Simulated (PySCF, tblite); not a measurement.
# C₁₂H₂₂CdO₃S (+2): electronic excitations, NMR shifts, part 2 of 2

tblite 0.8.0 and PySCF 2.14.0. Atoms count from 0.

## (5) NMR shifts: GIAO KT3/pcSseg-1 Cd:def2-SVP

The job: settings as JSON, then the geometry in Å.

```
{"job": {"kind": "nmr", "xc": "KT3", "basis": {"default": "pcSseg-1", "Cd": "def2-SVP"}, "pop": false}, "charge": 2, "multiplicity": 1}
C     -3.121760    -0.725237     0.870000
C     -3.755603     0.233952    -0.130694
C     -2.810807     1.410992    -0.388998
C     -1.336535     0.982126    -0.416092
O     -0.719310     1.175148     0.886827
C      0.048081     2.358779     1.038733
C      1.510246     2.172951     0.610354
S      2.389762     1.033022     1.766697
C      3.636529     0.228600     0.672084
C      3.618460    -1.303660     0.763109
O      2.382513    -1.880921     0.366938
C      2.198948    -2.019044    -1.051100
C      0.700317    -1.969479    -1.348943
O      0.235960    -0.723689    -0.811204
C     -1.183395    -0.505950    -0.780770
C     -1.903424    -1.414035     0.233340
Cd     0.613276    -0.684046     1.461582
H     -2.826103    -0.159667     1.758101
H     -3.844358    -1.479455     1.179043
H     -4.697433     0.609391     0.264283
H     -3.980525    -0.290998    -1.059180
H     -3.069434     1.895127    -1.329238
H     -2.926066     2.149628     0.405767
H     -0.776562     1.570078    -1.153189
H     -0.393082     3.174350     0.455098
H     -0.002252     2.631816     2.100034
H      1.569624     1.759184    -0.401222
H      2.030769     3.130413     0.648882
H      3.458460     0.572541    -0.347945
H      4.611303     0.590933     1.000867
H      3.785434    -1.628103     1.796598
H      4.431303    -1.697304     0.142180
H      2.613364    -2.980853    -1.371614
H      2.702581    -1.207331    -1.588238
H      0.535777    -1.995231    -2.431576
H      0.194562    -2.821056    -0.875791
H     -1.592241    -0.655860    -1.787582
H     -2.210264    -2.345057    -0.249497
H     -1.175815    -1.690878     1.050130
```

Method: GIAO KT3/pcSseg-1 Cd:def2-SVP NMR shielding, scalar relativity only through core potentials, gas phase.

What it wrote:

```text
start: PBE on a coarse grid of 131271 points
cycle   1  E = -1256.9632669142  dE = -8.202e+00  |g| = 3.226e+00  |ddm| = 8.751e+00
cycle   2  E = -1162.5638496075  dE =  9.440e+01  |g| = 1.439e+01  |ddm| = 6.343e+01
cycle   3  E = -1259.3886120670  dE = -9.682e+01  |g| = 2.089e+00  |ddm| = 6.284e+01
cycle   4  E = -1260.0374429743  dE = -6.488e-01  |g| = 1.203e+00  |ddm| = 3.815e+00
cycle   5  E = -1260.3350663634  dE = -2.976e-01  |g| = 4.878e-01  |ddm| = 1.836e+00
cycle   6  E = -1260.3721199832  dE = -3.705e-02  |g| = 2.766e-01  |ddm| = 6.387e-01
cycle   7  E = -1260.3870230101  dE = -1.490e-02  |g| = 6.670e-02  |ddm| = 2.869e-01
cycle   8  E = -1260.3876955309  dE = -6.725e-04  |g| = 3.173e-02  |ddm| = 9.384e-02
cycle   9  E = -1260.3879252619  dE = -2.297e-04  |g| = 8.138e-03  |ddm| = 3.852e-02
final grid: 273721 points
cycle  10  E = -1276.0084457012  dE = -3.921e-02  |g| = 2.918e-01  |ddm| = 6.777e-01
cycle  11  E = -1275.9834764230  dE =  2.497e-02  |g| = 4.560e-01  |ddm| = 6.360e-01
cycle  12  E = -1276.0192465867  dE = -3.577e-02  |g| = 1.120e-01  |ddm| = 4.792e-01
cycle  13  E = -1276.0216852728  dE = -2.439e-03  |g| = 1.804e-02  |ddm| = 1.279e-01
cycle  14  E = -1276.0217600482  dE = -7.478e-05  |g| = 6.525e-03  |ddm| = 2.986e-02
cycle  15  E = -1276.0217719531  dE = -1.190e-05  |g| = 1.464e-03  |ddm| = 9.260e-03
cycle  16  E = -1276.0217713405  dE =  6.126e-07  |g| = 6.211e-04  |ddm| = 2.451e-03
cycle  17  E = -1276.0217693366  dE =  2.004e-06  |g| = 2.400e-04  |ddm| = 7.664e-04
cycle  18  E = -1276.0217706439  dE = -1.307e-06  |g| = 4.151e-05  |ddm| = 2.864e-04
converged SCF energy = -1276.0217706439

GIAO shielding tensors (ppm)
atom      isotropic    diamagn.    paramagn.     s11        s22        s33       span
  0 C      155.328     250.893     -95.565    146.817    154.693    164.474     17.657
  1 C      158.865     253.480     -94.615    152.043    157.393    167.160     15.117
  2 C      149.104     247.701     -98.597    137.397    145.148    164.769     27.372
  3 C       95.738     250.806    -155.069     64.695     83.605    138.913     74.219
  4 O      285.068     406.060    -120.992    239.812    263.998    351.394    111.582
  5 C      115.253     247.643    -132.390     90.911     98.200    156.648     65.737
  6 C      134.156     259.503    -125.347    100.865    140.279    161.323     60.458
  7 S      583.938    1062.441    -478.503    399.593    671.794    680.427    280.835
  8 C      139.458     257.029    -117.571    111.907    132.990    173.477     61.570
  9 C      114.147     244.430    -130.282     89.918     98.374    154.150     64.231
 10 O      305.828     406.428    -100.599    225.942    318.156    373.387    147.445
 11 C      112.780     252.964    -140.184     80.714    102.582    155.045     74.331
 12 C      114.462     249.616    -135.155     84.901    105.183    153.301     68.400
 13 O      221.040     410.880    -189.840    120.718    224.265    318.138    197.421
 14 C      107.648     256.094    -148.446     80.397     92.221    150.325     69.928
 15 C      122.060     259.416    -137.355     65.338    135.648    165.195     99.857
 16 Cd         nan         nan         nan        nan        nan        nan        nan
 17 H       29.398      32.468      -3.069     25.219     30.230     32.745      7.526
 18 H       28.848      26.844       2.005     23.302     26.595     36.648     13.346
 19 H       29.198      25.107       4.091     23.887     26.158     37.548     13.661
 20 H       30.185      29.763       0.422     26.418     27.067     37.071     10.653
 21 H       28.894      28.746       0.148     23.439     27.016     36.227     12.788
 22 H       29.177      30.239      -1.062     23.708     29.537     34.286     10.578
 23 H       27.425      37.367      -9.941     24.172     26.396     31.708      7.536
 24 H       27.091      30.267      -3.176     20.526     27.312     33.434     12.908
 25 H       27.616      30.420      -2.804     21.383     26.228     35.237     13.853
 26 H       28.707      37.634      -8.927     25.590     27.593     32.939      7.349
 27 H       27.463      29.580      -2.117     20.662     25.971     35.757     15.095
 28 H       28.618      33.884      -5.266     24.538     26.975     34.341      9.803
 29 H       27.471      26.609       0.862     20.543     25.491     36.379     15.836
 30 H       27.823      27.497       0.326     21.939     25.390     36.140     14.201
 31 H       26.995      24.082       2.914     21.423     25.729     33.833     12.411
 32 H       26.976      26.652       0.324     21.786     24.763     34.379     12.593
 33 H       27.806      34.149      -6.343     23.773     26.317     33.330      9.557
 34 H       27.348      30.412      -3.064     22.439     25.360     34.245     11.806
 35 H       27.351      32.574      -5.223     21.592     26.353     34.108     12.516
 36 H       27.330      36.163      -8.832     22.897     27.300     31.795      8.898
 37 H       26.884      32.498      -5.614     22.423     26.690     31.540      9.117
 38 H       31.785      37.651      -5.866     25.552     30.557     39.247     13.695
```

Wall time 66 s (1 thread of Arm Neoverse V1, shared host); peak memory 0.63 GiB.

The references, computed at this level on geometries of the same kind, shield at (ppm): ¹H TMS 31.76, ¹³C TMS 184.7, ¹⁷O H2O 330.8. Their shielding less the atom's gives the shift. The references are single molecules in the gas phase, so shifts against H2O, NH3, PH3, H3PO4 or CFCl3 are not on the usual liquid scales and can be off by tens of ppm. Each atom is listed at this fixed geometry, with no averaging over motion; a spectrum would average atoms that exchange fast.

```tsv
atoms	σ (ppm)	δ (ppm)
C3	95.7	89.0
C14	107.6	77.0
C11	112.8	71.9
C9	114.1	70.5
C12	114.5	70.2
C5	115.3	69.4
C15	122.1	62.6
C6	134.2	50.5
C8	139.5	45.2
C2	149.1	35.6
C0	155.3	29.4
C1	158.9	25.8
H37	26.88	4.87
H32	26.98	4.78
H31	27.00	4.76
H24	27.09	4.67
H36	27.33	4.43
H34	27.35	4.41
H35	27.35	4.41
H23	27.43	4.33
H27	27.46	4.29
H29	27.47	4.28
H25	27.62	4.14
H33	27.81	3.95
H30	27.82	3.93
H28	28.62	3.14
H26	28.71	3.05
H18	28.85	2.91
H21	28.89	2.86
H22	29.18	2.58
H19	29.20	2.56
H17	29.40	2.36
H20	30.19	1.57
H38	31.79	-0.03
O13	221.0	109.8
O4	285.1	45.7
O10	305.8	25.0
S7	584	–
```

Atoms past Kr carry core potentials, so their printed shieldings have no meaning and are left out of the table.

Ring of atoms C0, C1, C2, C3, C14, C15: NICS(0) -2.1, NICS(1) -2.7, NICS(1)zz 1.8 ppm (means of both faces; NICS(1) differs between them: -3.8 and -1.5). The ring holds saturated atoms, so no π current runs round it: these values come from its σ bonds, any local π bonds and neighbouring rings, and say nothing of aromaticity.

## (6) Results

What follows sums up all 2 parts.

| quantity | value |
| --- | --- |
| strongest single infrared mode (GFN2-xTB) | 2509 cm⁻¹, 513 km/mol |
| zero-point energy (GFN2-xTB) | 204.1 kcal/mol |
| lowest singlet (PBE0/def2-SVP) | 3.81 eV (325 nm), f = 0.001 |
| brightest single state of those computed | state 5, 4.38 eV, f = 0.059 |
| lowest triplet | 3.58 eV |
| ¹³C shifts against TMS (KT3/def2-SVP+pcSseg-1) | 89.0, 77.0, 71.9, 70.5, 70.2, 69.4, 62.6, 50.5, 45.2, 35.6, 29.4, 25.8 ppm |
| ¹H shifts against TMS (KT3/def2-SVP+pcSseg-1) | 4.87, 4.78, 4.76, 4.67, 4.43, 4.41, 4.41, 4.33, 4.29, 4.28, 4.14, 3.95, 3.93, 3.14 ppm and more |
| ¹⁷O shifts against H2O (KT3/def2-SVP+pcSseg-1) | 109.8, 45.7, 25.0 ppm |
| shieldings of S (KT3/def2-SVP+pcSseg-1) | S7 583.9 ppm |

**Reading.** No mode is imaginary among the 111: a minimum at this level. The strongest single mode, at 2509 cm⁻¹, moves mainly H38. GFN2-xTB is a fitted tight-binding method: band positions and strengths are rough. Its intensities can rank the bands wrongly. The first singlet state (HOMO→LUMO 0.93) lies at 3.81 eV and is dark; of the 6 states computed, the strongest absorption comes from state 5 at 4.38 eV (the last state computed absorbs too, and its partners may lie past the list). The lowest triplet lies 0.23 eV below the lowest singlet. The lowest singlet moves an electron between orbitals on different atoms, a charge-transfer state, which PBE0 without long-range exact exchange places too low; its energy and rank are unsure. By nearest atom (PBE0/def2-SVP), the HOMO sits on O4 22 %; C2, C3 about 9 % each and the LUMO on Cd16 55 %; H38 14 %. Shifts at one fixed geometry are not the observed spectrum, which averages over the motion. At KT3/def2-SVP+pcSseg-1: The widest tensor belongs to S7: span 281 ppm, with a paramagnetic part of -479 ppm.
